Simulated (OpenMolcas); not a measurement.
# C, step by step

Aim: a series of 9 runs (ROHF/cc-pVTZ, CASSCF(4,4)/cc-pVTZ, CASPT2(4,4)/cc-pVTZ, CASPT2[IPEA 0](4,4)/cc-pVTZ, SC-NEVPT2(4,4)/cc-pVTZ, PC-NEVPT2(4,4)/cc-pVTZ, MC-PDFT[tPBE](4,4)/cc-pVTZ, MC-PDFT[ftPBE](4,4)/cc-pVTZ, and more) of C. 

The results are computed with OpenMolcas 26.06.

### Step 1. The energy at ROHF/cc-pVTZ (run 1)

Input file struct.xyz:

```xyz
1

C      0.000000     0.000000     0.000000
```

Input file step1.input:

```
&gateway
baslib = $CurrDir
coord = struct.xyz
basis = cc-pVTZ
group = NoSym
&seward
&scf
uhf
spin = 3
prorbitals = 1 1
&rasscf
fileorb = $Project.UnaOrb
spin = 3
nactel = 2 0 0
inactive = 2
ras2 = 2
outorbitals = Canonical
orblisting = Nothing
```

The basis set cc-pVTZ is read from a file made from the Basis Set Exchange's data (not shown).

Launch:

```bash
$ export MOLCAS_MEM=1860
$ pymolcas step1.input > step1.log
```

The program printed:

```text
--- Start Module: gateway ---

                                              &GATEWAY

                       available to each process: 1.9 GB of memory, 1 thread

 Basis Set     1 Label: C.CC-PVTZ
 Basis set is read from library:.
 basistype.tbl is not found

++    Symmetry information:
      ---------------------

                    Character Table for C1

                             E
                    a        1  x, y, xy, Rz, z, xz, Ry, yz, Rx, I
--

++    Basis set information:
      ----------------------

      Basis set label: C.CC-PVTZ.........

      Electronic valence basis set:
      ------------------
      Associated Effective Charge   6.000000 au
      Associated Actual Charge      6.000000 au
      Nuclear Model: Point charge

      Shell  nPrim  nBasis  Cartesian Spherical Contaminant
         s      10       4        X
         p       5       3        X
         d       2       2                 X
         f       1       1                 X
--

++    Molecular structure info:
      -------------------------

                    ************************************************
                    **** Cartesian Coordinates / bohr, angstrom ****
                    ************************************************

     Center  Label                x              y              z                     x              y              z
        1      C1               0.000000       0.000000       0.000000              0.000000       0.000000       0.000000
--

            Nuclear Potential Energy              0.00000000 au

--- Stop Module: gateway /rc=_RC_ALL_IS_WELL_ ---

--- Start Module: seward ---

                                              &SEWARD

                       available to each process: 1.9 GB of memory, 1 thread

               SEWARD will generate:
                  Multipole Moment integrals up to order  2
                  Kinetic Energy integrals
                  Nuclear Attraction integrals (point charge)
                  One-Electron Hamiltonian integrals
                  Velocity integrals
                  Orbital angular momentum around (  0.0000   0.0000   0.0000 )
                  Velocity quadrupole around (  0.0000   0.0000   0.0000 )
                  Two-Electron Repulsion integrals

                   Integrals are discarded if absolute value <: 1.00E-14
                   Integral cutoff threshold is set to       <: 1.00E-16

            Nuclear Potential Energy              0.00000000 au

      Basis set specifications :
      Symmetry species         a
      Basis functions           30

--- Stop Module: seward /rc=_RC_ALL_IS_WELL_ ---
--- Module seward spent 1 second ---

--- Start Module: scf ---

                                                &SCF

                       available to each process: 1.9 GB of memory, 1 thread

++    Input section:
      --------------

      Header of the integral files:

      Cartesian coordinates in angstrom:
      -----------------------------------------------------
      No.  Label        X            Y            Z
      -----------------------------------------------------
       1   C1         0.00000000   0.00000000   0.00000000
      -----------------------------------------------------
      Nuclear repulsion energy =    0.00000000
--

++    Orbital specifications:
      -----------------------

      Symmetry species               1
                                     a
      Frozen orbitals                0
      Start temperature = 0.500
      End temperature   = 0.010
      Temperature Factor= 0.460
      Deleted orbitals               0
      Total number of orbitals      30
      Number of basis functions     30
--

      Molecular charge                           0.000

++    Optimization specifications:
      ----------------------------

      SCF Algorithm: Conventional USCF
      D(i)-D(i-1) density differences are used
      Number of density matrices in core                 5
      Maximum number of NDDO SCF iterations            400
      Maximum number of HF SCF iterations              400
      Threshold for SCF energy change             1.00E-09
      Threshold for density matrix                1.00E-04
      Threshold for Fock matrix                   1.50E-04
      Threshold for linear dependence             1.00E-09
      Threshold at which DIIS is turned on        1.50E-01
      Maximum depth in the DIIS procedure                5
      Maximum depth in the BFGS Hessian update          30
      Threshold at which QNR/C2DIIS is turned on  7.50E-02
      Threshold for Norm(delta) (QNR/C2DIIS)      1.00E-03
      All orbitals punched on: UHFORB
--

      Input vectors read from INPORB
      Orbital file label: *Guess orbitals

++ Convergence information
                               UHF SCF        iterations: Energy and convergence statistics

Iter     Tot. SCF        One-elec.       Two-elec.     Energy      Max Dij or  Max Fij      DNorm      TNorm      AccCon     Time
         Energy          Energy          Energy        Change      Delta Norm                                                in Sec.
   1   -37.027135246   -50.450343013    13.423207767   0.00E+00    1.34E-01*   5.62E-01*    3.23E+00   2.15E+01   None         0.
   2   -36.862368470   -49.026236011    12.163867541   1.65E-01*   1.37E-01*   1.13E-14     1.48E+00   2.05E+01   EDIIS        0.
   3   -37.332835330   -49.771280544    12.438445214  -4.70E-01*   8.34E-02*   6.04E-02*    1.09E+00   2.08E+01   EDIIS        0.
[... 9 lines of this table left out ...]
  13   -37.690492639   -50.430911002    12.740418363  -7.36E-03*   2.21E-02*   1.55E-02*    3.33E-01   2.12E+01   EDIIS        0.

[... 11 lines left out ...]
       Convergence after  19 Iterations
[... 3 lines left out ...]
 *                                             SCF/KS-DFT Program, Final results                                             *
 *                                                       Final Results                                                       *
[... 68 lines left out ...]
      Title: Natural orbitals
[... 22 lines left out ...]
      Dipole Moment (debye):
[... 31 lines left out ...]
      Nuclear repulsion energy =    0.00000000
[... 15 lines left out ...]
++    Orbital specifications:
      -----------------------

      Symmetry species                           1
                                                 a
      Frozen orbitals                            0
      Inactive orbitals                          2
      Active orbitals                            2
      RAS1 orbitals                              0
      RAS2 orbitals                              2
      RAS3 orbitals                              0
      Secondary orbitals                        26
      Deleted orbitals                           0
      Number of basis functions                 30
--

++    CI expansion specifications:
      ----------------------------

      Number of CSFs                             1
      Number of determinants                     1
      Number of root(s) required                 1
      Root chosen for geometry opt.              1
      CI root used                               1

      highest root included in the CI            1
      max. size of the explicit Hamiltonian      1
--

++    Optimization specifications:
      ----------------------------

      RASSCF algorithm: Conventional
      Maximum number of macro iterations       200
      Maximum number of SX iterations          100
      Threshold for RASSCF energy            1.000E-08
      Threshold for max MO rotation          1.000E-01
      Threshold for max BLB element          1.000E-04
      Level shift parameter                  5.000E-01
      Make Quasi-Newton update
--

      The MO-coefficients are taken from the file:
      step1.UnaOrb
      Title:UHF natural orbitals

      Total molecular charge    0.00

      ************************************************************************************************************************
      *                                            Wave function control section                                             *
      ************************************************************************************************************************

                                         RASSCF iterations: Energy and convergence statistics
                                         ----------------------------------------------------

          iter iter root      energy       change     param      element    value   shift minimum  type update hh:mm:ss
 Nr of preliminary CI iterations:   1
        1   1    7    1   -37.68662877    0.00E+00  -3.54E-03    2   5 1  7.36E-03*  0.32   0.00    SX    NO    0:00:00
        2   1    7    1   -37.68669507   -6.63E-05*  1.28E-03    2   5 1  3.40E-03*  0.32   0.00    SX    NO    0:00:00
        3   1    7    1   -37.68670542   -1.03E-05* -5.46E-04    2   5 1  1.48E-03*  0.32   0.00    SX    NO    0:00:00
        4   1    7    1   -37.68670748   -2.07E-06*  2.47E-04    2   5 1  6.41E-04*  0.32   0.00    SX    NO    0:00:00
        5   1    6    1   -37.68670793   -4.43E-07* -2.17E-04    2   5 1  2.81E-04*  0.32   1.88    LS   YES    0:00:00
        6   1    5    1   -37.68670805   -1.24E-07*  1.39E-05    2  11 1  4.80E-05   0.32   1.00    QN   YES    0:00:00
        7   1    5    1   -37.68670805   -1.68E-09  -7.28E-06    2  11 1  1.65E-05   0.32   1.52    QN   YES    0:00:00
      Convergence after  7 iterations
        8   1    5    1   -37.68670805   -2.32E-10  -7.28E-06    2   5 1 -4.57E-07   0.32   1.52    QN   YES    0:00:00

      ************************************************************************************************************************
                                                      Wave function printout:
                       occupation of active orbitals, and spin coupling of open shells (u,d: Spin up or down)
      ************************************************************************************************************************

      Note: transformation to natural orbitals
      has been made, which may change the order of the CSFs.

      printout of CI-coefficients larger than  0.05 for root  1
      energy=     -37.686708
      conf/sym  11     Coeff  Weight
             1  uu   1.00000 1.00000

      Natural orbitals and occupation numbers for root  1
      sym 1:   1.000000   1.000000

      ************************************************************************************************************************
      *                                                    Final results                                                     *
      ************************************************************************************************************************

++    Final optimization conditions:
      ------------------------------

      Average CI energy                             -37.68670805
      RASSCF energy for state  1                    -37.68670805
      Super-CI energy                                -0.00000000
      RASSCF energy change                           -0.00000000
      Max change in MO coefficients              -1.043E-05
      Max non-diagonal density matrix element    -7.278E-06
      Maximum BLB matrix element                 -4.568E-07
      (orbital pair   2,   5 in symmetry   1)
      Norm of electronic gradient            8.730E-07
--

      Final state energy(ies):
      ------------------------

::    RASSCF root number  1 Total energy:    -37.68670805
      Von Neumann Entropy (Root   1) =  1.00000

      Mulliken population analysis for root number:  1
      -----------------------------------------------

++    Molecular charges:
      ------------------

      Mulliken charges per centre
      ---------------------------

                C1
      Total    6.0000

      N-E     -0.0000

      Total electronic charge=    6.000000

      Total            charge=   -0.000000
--

      Expectation values of various properties for root number:  1
      -----------------------------------------------------------

++    Molecular properties:
      ---------------------

      Charge (e):
                      =   -0.0000
      Dipole Moment (debye):
      Origin of the operator (angstrom)=    0.0000    0.0000    0.0000
                   X= -2.1025E-13               Y=  2.6560E-13               Z=  1.1245E-13           Total=  3.5692E-13
      Quadrupole Moment (debye*angstrom):
      Origin of the operator (angstrom)=    0.0000    0.0000    0.0000
                  XX= -6.8312E+00              XY=  1.3010E-02              XZ= -1.1192E-03              YY= -4.8108E+00
                  YZ= -1.7382E-01              ZZ= -6.8164E+00
      In traceless form (debye*angstrom)
                  XX= -1.0176E+00              XY=  1.9515E-02              XZ= -1.6788E-03              YY=  2.0130E+00
                  YZ= -2.6072E-01              ZZ= -9.9534E-01
--

      Mulliken spin population analysis for root number:  1
      ---------------------------------------------------

++    Molecular charges:
      ------------------

      Mulliken spin population per centre
      ---------------------------

                C1
      Total    2.0000

      Total electronic spin=    2.000000
--

      Canonical orbitals are written to the RASORB file
      Natural orbitals for root   1 are written to the RASORB.1 file
      Spin density orbitals for root   1 are written to the SPDORB.1 file

--- Stop Module: rasscf /rc=_RC_ALL_IS_WELL_ ---

.##################.
.# Happy landing! #.
.##################.

    Timing: Wall=3.21 User=2.59 System=0.53
```

It took 3.6 s on 1 thread of Intel Xeon Platinum 8259CL at 2.50GHz (Skylake/Cascade Lake), shared host; peak memory 0.37 GiB.

### Step 2. The C atom: a single-point energy at CASSCF(4,4)/cc-pVTZ (run 2)

struct.xyz is that of step 1.

Input file step2.input:

```
* C CASSCF

&GATEWAY
  BasLib
  $CurrDir
  Coord
  struct.xyz
  Basis
  cc-pVTZ
  Group
  NoSym

&SEWARD

&RASSCF
  FileOrb
  $CurrDir/step1.RasOrb
  Spin
  3
  Nactel
  4 0 0
  Inactive
  1
  Ras2
  4
  OrbListing
  Nothing
```

The basis set cc-pVTZ is read from a file made from the Basis Set Exchange's data (not shown).

Run the same way, it converges to -37.70585 Eh (log not shown).

Runs 3 to 8 aren't shown in full; the table further down has their settings and results.

### Step 3. The C atom: a single-point energy at MRCI(4,4)/cc-pVTZ (run 9)

struct.xyz is that of step 2.

Input file step9.inp:

```
&GATEWAY
BASLIB=$CurrDir
COORD=struct.xyz
BASIS=cc-pVTZ
GROUP=NoSym
&SEWARD
&RASSCF
FILEORB=$CurrDir/step2.RasOrb
SPIN=3
NACTEL=4 0 0
INACTIVE=1
RAS2=4
ORBLISTING=Nothing
&MOTRA
LUMORB
FROZEN=1
&GUGA
ELECTRONS=4
SPIN=3
INACTIVE=0
ACTIVE=4
CIALL=1
&MRCI
SDCI
```

The basis set cc-pVTZ is read from a file made from the Basis Set Exchange's data (not shown).

Run the same way, it converges to -37.78021 Eh (log not shown).

### Step 4. All runs side by side

| run | level | active rule | inactive | energy (Eh) | dipole moment (D) of the reference | wall time |
| --- | --- | --- | --- | --- | --- | --- |
| 1 | ROHF/cc-pVTZ | – | – | -37.686708 | 0.00 | 3.6 s |
| 2 | CASSCF(4,4)/cc-pVTZ | full valence | 1 | -37.705845 | 0.00 | 2.7 s |
| 3 | CASPT2(4,4)/cc-pVTZ | full valence | 1 | -37.767438 | 0.00 | 2.3 s |
| 4 | CASPT2[IPEA 0](4,4)/cc-pVTZ | full valence | 1 | -37.773937 | 0.00 | 2.5 s |
| 5 | SC-NEVPT2(4,4)/cc-pVTZ | full valence | 1 | -37.765825 | 0.00 | 2.8 s |
| 6 | PC-NEVPT2(4,4)/cc-pVTZ | full valence | 1 | -37.765965 | 0.00 | 2.9 s |
| 7 | MC-PDFT[tPBE](4,4)/cc-pVTZ | full valence | 1 | -37.793015 | 0.00 | 2.7 s |
| 8 | MC-PDFT[ftPBE](4,4)/cc-pVTZ | full valence | 1 | -37.804437 | 0.00 | 3.6 s |
| 9 | MRCI(4,4)/cc-pVTZ | full valence | 1 | -37.780208 | 0.00 | 2.5 s |

### Step 5. Summary of results

| quantity | value |
| --- | --- |
| C atom, run 9: total energy | -37.78021 Eh |
| C atom, run 9: dipole moment (CASSCF density) | 0.00 D |

What this shows: Below the ROHF energy at the same shape and in the same basis (cc-pVTZ): CASSCF(4,4) -19.1 mEh; CASPT2(4,4) -80.7 mEh; CASPT2[IPEA 0](4,4) -87.2 mEh; SC-NEVPT2(4,4) -79.1 mEh; PC-NEVPT2(4,4) -79.3 mEh; MRCI(4,4) -93.5 mEh. Active-space methods hold only the correlation inside their space unless a perturbation or CI step follows. All runs together took 26 s, the longest 3.6 s.
